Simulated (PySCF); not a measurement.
# CsB⁺: the SCF solver's settings

The same problem is solved with other solver options, one edit a run.

Computed with PySCF 2.14.0. Level: method and basis as typed in the scripts.

6 further runs of the same task are left out: 1 for a known fault of the program, 5 that didn't finish.

## Step 1: The system as given

CsB⁺: 2 atoms, charge 1, spin multiplicity 2.

Bond lengths: Cs1–B2 2.964 Å.

## Step 2: The run that the others are compared with

input.py reads:

```python
from pyscf import gto, dft

mol = gto.M(
    atom='Cs 0 0 0; B 0 0 2.964',
    basis='sbkjc',
    ecp={'Cs': 'sbkjc', 'B': 'sbkjc'},
    charge=1,
    spin=1,
    symmetry=True,
    verbose=3,
)
mf = dft.UKS(mol, xc='pw6b95')
mf.kernel()
mf.dip_moment()
print('orbital energies (hartree):', [e[max(0, n-3):n+3].round(4) for e, n in zip(mf.mo_energy, mol.nelec)])
```

Run with:

```sh
OMP_NUM_THREADS=1 python input.py
```

The log of this run is left out.

It gives: E(SCF) = -2.579047 Eh, ⟨S²⟩ = 0.751.

The bond length is a typed value, not an optimised one. The dipole of an ion depends on the origin.

## Step 3: Smearing width 0.05 hartree

Variant 1 changes smearing width: none → 0.05 hartree.

Changes to input.py since step 2:

```diff
@@ -1,2 +1,2 @@
-from pyscf import gto, dft
+from pyscf import gto, dft, scf
 
@@ -12,2 +12,3 @@
 mf = dft.UKS(mol, xc='pw6b95')
+mf = scf.addons.smearing_(mf, sigma=0.05, method='fermi')
 mf.kernel()
```

Run with:

```sh
OMP_NUM_THREADS=1 python input.py
```

Log:

```text
converged SCF energy = -2.50516934869281  <S^2> = -2.1316282e-14  2S+1 = 1

WARN: System has nonzero charge 1; the dipole moment is origin-dependent.
Location of origin: [0. 0. 0.]

Dipole moment(X, Y, Z, Debye):  0.00000,  0.00000,  1.81889
orbital energies (hartree): [array([-0.58  , -0.283 , -0.283 , -0.2775, -0.1517]), array([-0.58  , -0.283 , -0.283 , -0.2775])]
```

Wall time 3.6 s (1 thread of Arm Neoverse N1, shared host).

This run: E(SCF) = -2.505169 Eh, ⟨S²⟩ = 0.000.

Smearing with one chemical potential does not keep the typed spin. The energy is that at the smeared occupations, without the entropy term. Smearing with one chemical potential need not keep the typed spin, and ⟨S²⟩ has no meaning at fractional occupations. Both spins end with the same levels: the smearing has lost the typed open shell.

## Step 4: Level shift 0.3 hartree

Variant 2 changes level shift: none → 0.3 hartree.

Changes to input.py since step 2:

```diff
@@ -12,2 +12,3 @@
 mf = dft.UKS(mol, xc='pw6b95')
+mf.level_shift = 0.3
 mf.kernel()
```

Run with:

```sh
OMP_NUM_THREADS=1 python input.py
```

Log:

```text
converged SCF energy = -2.57904687122176  <S^2> = 0.75051382  2S+1 = 2.0005138

WARN: System has nonzero charge 1; the dipole moment is origin-dependent.
Location of origin: [0. 0. 0.]

Dipole moment(X, Y, Z, Debye):  0.00000,  0.00000,  0.57865
orbital energies (hartree): [array([-0.5659, -0.3518, -0.2399, -0.2399, -0.1405]), array([-0.514 , -0.2231, -0.2231, -0.1846])]
```

It took 4.2 s on 1 thread of Arm Neoverse N1, shared host.

Outcome: E(SCF) = -2.579047 Eh (no change), ⟨S²⟩ = 0.751.

## Step 5: Cycle limit 200

Variant 3 changes cycle limit: 50 → 200.

Changes to input.py since step 2:

```diff
@@ -12,2 +12,3 @@
 mf = dft.UKS(mol, xc='pw6b95')
+mf.max_cycle = 200
 mf.kernel()
```

Run with:

```sh
OMP_NUM_THREADS=1 python input.py
```

Log:

```text
converged SCF energy = -2.57904687124147  <S^2> = 0.75051387  2S+1 = 2.0005138

WARN: System has nonzero charge 1; the dipole moment is origin-dependent.
Location of origin: [0. 0. 0.]

Dipole moment(X, Y, Z, Debye):  0.00000,  0.00000,  0.57861
orbital energies (hartree): [array([-0.5659, -0.3518, -0.2399, -0.2399, -0.1405]), array([-0.514 , -0.2231, -0.2231, -0.1846])]
```

It took 2.3 s on 1 thread of Arm Neoverse N1, shared host.

This run: E(SCF) = -2.579047 Eh (no change), ⟨S²⟩ = 0.751.

## Step 6: Second-order solver on

Variant 4 changes second-order solver: off → on.

Changes to input.py since step 2:

```diff
@@ -12,2 +12,3 @@
 mf = dft.UKS(mol, xc='pw6b95')
+mf = mf.newton()
 mf.kernel()
```

Run with:

```sh
OMP_NUM_THREADS=1 python input.py
```

Log:

```text
converged SCF energy = -2.57904687077646  <S^2> = 0.75051399  2S+1 = 2.0005139

WARN: System has nonzero charge 1; the dipole moment is origin-dependent.
Location of origin: [0. 0. 0.]

Dipole moment(X, Y, Z, Debye):  0.00000,  0.00000,  0.57855
orbital energies (hartree): [array([-0.5659, -0.3518, -0.2399, -0.2399, -0.1406]), array([-0.514 , -0.2231, -0.2231, -0.1846])]
```

Wall time 7.3 s (1 thread of Arm Neoverse N1, shared host).

Outcome: E(SCF) = -2.579047 Eh (no change), ⟨S²⟩ = 0.751.

## Step 7: Convergence threshold 1e-11 hartree

Variant 5 changes convergence threshold: default → 1e-11 hartree.

Changes to input.py since step 2:

```diff
@@ -12,2 +12,3 @@
 mf = dft.UKS(mol, xc='pw6b95')
+mf.conv_tol = 1e-11
 mf.kernel()
```

Run with:

```sh
OMP_NUM_THREADS=1 python input.py
```

Log:

```text
converged SCF energy = -2.57904687124165  <S^2> = 0.75051386  2S+1 = 2.0005138

WARN: System has nonzero charge 1; the dipole moment is origin-dependent.
Location of origin: [0. 0. 0.]

Dipole moment(X, Y, Z, Debye):  0.00000,  0.00000,  0.57862
orbital energies (hartree): [array([-0.5659, -0.3518, -0.2399, -0.2399, -0.1405]), array([-0.514 , -0.2231, -0.2231, -0.1846])]
```

Wall time 2.7 s (1 thread of Arm Neoverse N1, shared host).

Outcome: E(SCF) = -2.579047 Eh (no change), ⟨S²⟩ = 0.751.

## Step 8: All runs together

```
                                run  E(SCF) (hartree)  from base (eV)
                               base         -2.579047               0
        smearing width 0.05 hartree         -2.505169  not comparable
            level shift 0.3 hartree         -2.579047          0.0000
                    cycle limit 200         -2.579047          0.0000
             second-order solver on         -2.579047          0.0000
convergence threshold 1e-11 hartree         -2.579047          0.0000
```

Wall time on 1 thread of Arm Neoverse N1, shared host, start-up included: base 2.5 s; smearing width 0.05 hartree 3.6 s; level shift 0.3 hartree 4.2 s; cycle limit 200 2.3 s; second-order solver on 7.3 s; convergence threshold 1e-11 hartree 2.7 s.

No change of the SCF energy comes from level shift 0.3 hartree or cycle limit 200 or second-order solver on or convergence threshold 1e-11 hartree.
